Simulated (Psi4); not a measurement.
# GeSiH5Cl (SMILES [SiH3][GeH2][Cl]): revPBE/def2-SVP

Aim: the vertical singlet–triplet gap of GeSiH5Cl at revPBE/def2-SVP, from 2 runs. 

The results are computed with Psi4 1.11.

1 further run of the same task is left out (set aside as unsound or not needed). Runs told in other sessions of the task aren't counted.

### Step 1. Starting point

GeSiH5Cl has 8 atoms, charge 0, and is taken as a singlet. As SMILES, `[SiH3][GeH2][Cl]`. The shape is that of a PBE0-D4/def2-TZVP optimisation.

Bond lengths: Si1–Ge2 2.380 Å, Ge2–Cl3 2.169 Å, Si1–H4 1.487 Å, Si1–H5 1.484 Å, Si1–H6 1.484 Å, Ge2–H7 1.537 Å, Ge2–H8 1.537 Å. Some angles: Si1–Ge2–Cl3 106.5°, Si1–Ge2–H7 114.0°, Si1–Ge2–H8 114.0°, Cl3–Ge2–H7 106.1°, Cl3–Ge2–H8 106.1°, Ge2–Si1–H4 109.5°, Ge2–Si1–H5 108.9°, Ge2–Si1–H6 108.9°, H7–Ge2–H8 109.6°, H4–Si1–H5 109.7°.

### Step 2. A single-point energy at revPBE/def2-SVP

Contents of clgeh5si.dat:

```
memory 2.2 GB

molecule {
  0 1
  Si    -0.863600     0.827300    -0.302500
  Ge     0.738300    -0.882000     0.118400
  Cl     1.963100    -0.183700     1.766200
  H     -1.744900     0.416200    -1.427300
  H     -0.149800     2.078700    -0.658900
  H     -1.678500     1.035600     0.920200
  H      1.703100    -1.135200    -1.051200
  H      0.124600    -2.213900     0.579200
  units angstrom
  symmetry c1
  no_reorient
  no_com
}

set {
  puream true
  e_convergence 1e-09
  d_convergence 1e-08
  scf_type pk
  dft_radial_points 99
  dft_spherical_points 590
}

e_tot, wfn = energy("revpbe/def2-SVP", return_wfn=True)
oeprop(wfn, "QUADRUPOLE", "MAYER_INDICES", "LOWDIN_CHARGES", title="REVPBE")
```

On the command line:

```bash
$ psi4 -i clgeh5si.dat -o clgeh5si.out -n 1
```

clgeh5si.out:

```text
[...]
  Running in c1 symmetry.
[...]
  Nuclear repulsion =  338.365643184902012
[...]
  Multiplicity = 1
[...]
  Nalpha       = 34
  Nbeta        = 34
[...]
    Number of basis functions: 93
[...]
   @RKS iter   1: -2827.35300970089793   -1.66191e+00   2.68782e-02 DIIS/ADIIS
[...]
   @RKS iter  13: -2828.92538410912948    4.54747e-12   1.62840e-09 DIIS
[...]
    Orbital Energies [Eh]
    ---------------------
    Doubly Occupied:
       1A   -397.064579     2A   -100.637234     3A    -65.424801
       4A    -49.175353     5A    -43.794720     6A    -43.793307
       7A    -43.793245     8A     -9.160337     9A     -6.983873
      10A     -6.975297    11A     -6.975269    12A     -5.998006
      13A     -5.072939    14A     -4.216477    15A     -4.211247
      16A     -4.211012    17A     -3.482101    18A     -3.481170
      19A     -3.481019    20A     -1.119961    21A     -1.116634
      22A     -1.116554    23A     -1.113530    24A     -1.112653
      25A     -0.729591    26A     -0.527051    27A     -0.468896
      28A     -0.340344    29A     -0.340190    30A     -0.319043
      31A     -0.315882    32A     -0.300557    33A     -0.260353
      34A     -0.248611
[...]
  @RKS Final Energy: -2828.92538410912948
   => Energetics <=
    Nuclear Repulsion Energy =            338.3656431849020123
    One-Electron Energy =               -4608.3197991612187252
    Two-Electron Energy =                1570.7730187101763022
    DFT Exchange-Correlation Energy =    -129.7442468429890425
    Empirical Dispersion Energy =           0.0000000000000000
    VV10 Nonlocal Energy =                  0.0000000000000000
    Total Energy =                      -2828.9253841091294817
[...]
 Multipole Moments:
 ------------------------------------------------------------------------------------
     Multipole            Electronic (a.u.)      Nuclear  (a.u.)        Total (a.u.)
 ------------------------------------------------------------------------------------
 L = 1.  Multiply by 2.5417464519 to convert [e a0] to [Debye]
 Dipole X            :        -82.0603432           81.5651149           -0.4952283
 Dipole Y            :         36.9019029          -37.0070736           -0.1051708
 Dipole Z            :        -53.3500841           52.8012156           -0.5488685
 Magnitude           :                                                    0.7467052
 L = 2.  Multiply by 1.3450342976 to convert [e a0^2] to [Debye ang]
 Quadrupole XX       :       -401.3740262          364.9576488          -36.4163774
 Quadrupole XY       :        149.9435125         -149.8269332            0.1165793
[...]
```

Wall time 25 s (1 thread of AMD EPYC 7R43 (Zen 3), shared host); peak memory 1.2 GiB.

### Step 3. The triplet: energy and forces at U-revPBE/def2-SVP

Contents of clgeh5si.xyz:

```xyz
8
ClGeH5Si
Si    -0.863600     0.827300    -0.302500
Ge     0.738300    -0.882000     0.118400
Cl     1.963100    -0.183700     1.766200
H     -1.744900     0.416200    -1.427300
H     -0.149800     2.078700    -0.658900
H     -1.678500     1.035600     0.920200
H      1.703100    -1.135200    -1.051200
H      0.124600    -2.213900     0.579200
```

Contents of job.py:

```python
import psi4

psi4.set_memory(2200000000)
psi4.set_num_threads(1)
psi4.set_output_file('output.dat', False)

with open('clgeh5si.xyz') as f:
    atoms = ''.join(f.readlines()[2:])
geom = psi4.geometry('0 3\n' + atoms + 'symmetry c1')

options = {'basis': 'def2-SVP', 'reference': 'uks', 'puream': True, 'e_convergence': 1e-09, 'd_convergence': 1e-08, 'scf_type': 'pk', 'dft_radial_points': 99, 'dft_spherical_points': 590, 'maxiter': 100}
psi4.set_options(options)

E, wfn = psi4.gradient('revpbe', molecule=geom, return_wfn=True)
print('gradient / Eh bohr^-1')
print(E.np.round(6))
print(f'energy = {wfn.energy():.10f} Eh')
for k, v in sorted(psi4.core.scalar_variables().items()):
    print(f'{k:45s} {v:18.10f}')
```

On the command line:

```bash
$ python job.py
```

output.dat, cut to the lines that bear on the results:

```text
[...]
  Running in c1 symmetry.
[...]
  Nuclear repulsion =  338.365643184902012
[...]
  Multiplicity = 3
[...]
  Nalpha       = 35
  Nbeta        = 33
[...]
    Number of basis functions: 93
[...]
   @UKS iter   1: -2826.96323704084489   -1.27214e+00   2.74215e-02 DIIS/ADIIS
[...]
   @UKS iter  16: -2828.73057687447090   -2.50111e-11   7.29530e-09 DIIS
[...]
   @S^2 Observed:                2.002129647E+00
[...]
  @UKS Final Energy: -2828.73057687447090
   => Energetics <=
    Nuclear Repulsion Energy =            338.3656431849020123
    One-Electron Energy =               -4607.8125203394474738
    Two-Electron Energy =                1570.4249892495822678
    DFT Exchange-Correlation Energy =    -129.7086889695079321
    Empirical Dispersion Energy =           0.0000000000000000
    VV10 Nonlocal Energy =                  0.0000000000000000
    Total Energy =                      -2828.7305768744708985
  UHF NO Occupations:
  HONO-2 :   33  A 1.9996802
  HONO-1 :   34  A 1.0000000
[...]
 Multipole Moments:
 ------------------------------------------------------------------------------------
     Multipole            Electronic (a.u.)      Nuclear  (a.u.)        Total (a.u.)
 ------------------------------------------------------------------------------------
 L = 1.  Multiply by 2.5417464519 to convert [e a0] to [Debye]
 Dipole X            :          6.3086375           -6.5467643           -0.2381269
 Dipole Y            :         -6.5512080            6.7251019            0.1738940
 Dipole Z            :          1.7781774           -1.8936689           -0.1154915
 Magnitude           :                                                    0.3166730
[...]
  -Total Gradient:
     Atom            X                  Y                   Z
    ------   -----------------  -----------------  -----------------
       1        0.005317729542     0.003387815772     0.007422752795
       2        0.022358083897     0.030692955412     0.041948381345
       3       -0.046538859146    -0.022550315795    -0.059978931173
       4        0.013067855765    -0.004002584951     0.009992191071
       5       -0.007726519686    -0.004576263902     0.004067856051
       6        0.004169935356     0.003534328711    -0.008221044140
       7       -0.000235602689    -0.006589308140     0.007452062863
       8        0.009582315510     0.000114229879    -0.002680997101
[...]
```

The script printed:

```text
gradient / Eh bohr^-1
[[ 0.005318  0.003388  0.007423]
 [ 0.022358  0.030693  0.041948]
 [-0.046539 -0.02255  -0.059979]
 [ 0.013068 -0.004003  0.009992]
 [-0.007727 -0.004576  0.004068]
 [ 0.00417   0.003534 -0.008221]
 [-0.000236 -0.006589  0.007452]
 [ 0.009582  0.000114 -0.002681]]
energy = -2828.7305768745 Eh
CURRENT ENERGY                                  -2828.7305768745
CURRENT REFERENCE ENERGY                        -2828.7305768745
DD SOLVATION ENERGY                                 0.0000000000
DFT FUNCTIONAL TOTAL ENERGY                     -2828.7305768745
DFT TOTAL ENERGY                                -2828.7305768745
DFT VV10 ENERGY                                     0.0000000000
DFT XC ENERGY                                    -129.7086889695
GRID ELECTRONS ALPHA                               35.0000007854
GRID ELECTRONS BETA                                33.0000008825
GRID ELECTRONS TOTAL                               68.0000016679
NUCLEAR REPULSION ENERGY                          338.3656431849
ONE-ELECTRON ENERGY                             -4607.8125203394
PCM POLARIZATION ENERGY                             0.0000000000
PE ENERGY                                           0.0000000000
SCF ITERATION ENERGY                            -2828.7305768745
SCF ITERATIONS                                     16.0000000000
SCF TOTAL ENERGY                                -2828.7305768745
TWO-ELECTRON ENERGY                              1570.4249892496
XC GRID RADIAL POINTS                              99.0000000000
XC GRID SPHERICAL POINTS                          590.0000000000
XC GRID TOTAL POINTS                           440796.0000000000
```

Wall time 65 s (1 thread of AMD EPYC 7R43 (Zen 3), shared host); peak memory 1.2 GiB.

### Step 4. Results

At revPBE/def2-SVP:

| quantity | value |
| --- | --- |
| singlet: total energy | -2828.92538 Eh |
| singlet: dipole moment | 1.90 D |
| singlet: HOMO energy | -6.77 eV |
| singlet: LUMO energy | -1.22 eV |
| singlet: HOMO–LUMO gap | 5.54 eV |
| triplet: total energy | -2828.73058 Eh |
| triplet: dipole moment | 0.80 D |
| triplet: HOMO energy (highest over α and β) | -1.74 eV |
| triplet: ⟨S²⟩ | 2.002 |
| triplet: largest force on an atom | 4.072 eV/Å |
| vertical energy of the triplet above the singlet | 5.301 eV |

At this shape the triplet lies 5.30 eV (511 kJ/mol) above the singlet. With no_com the log's rotational constants are taken about the origin, not the centre of mass, so they aren't the molecule's.
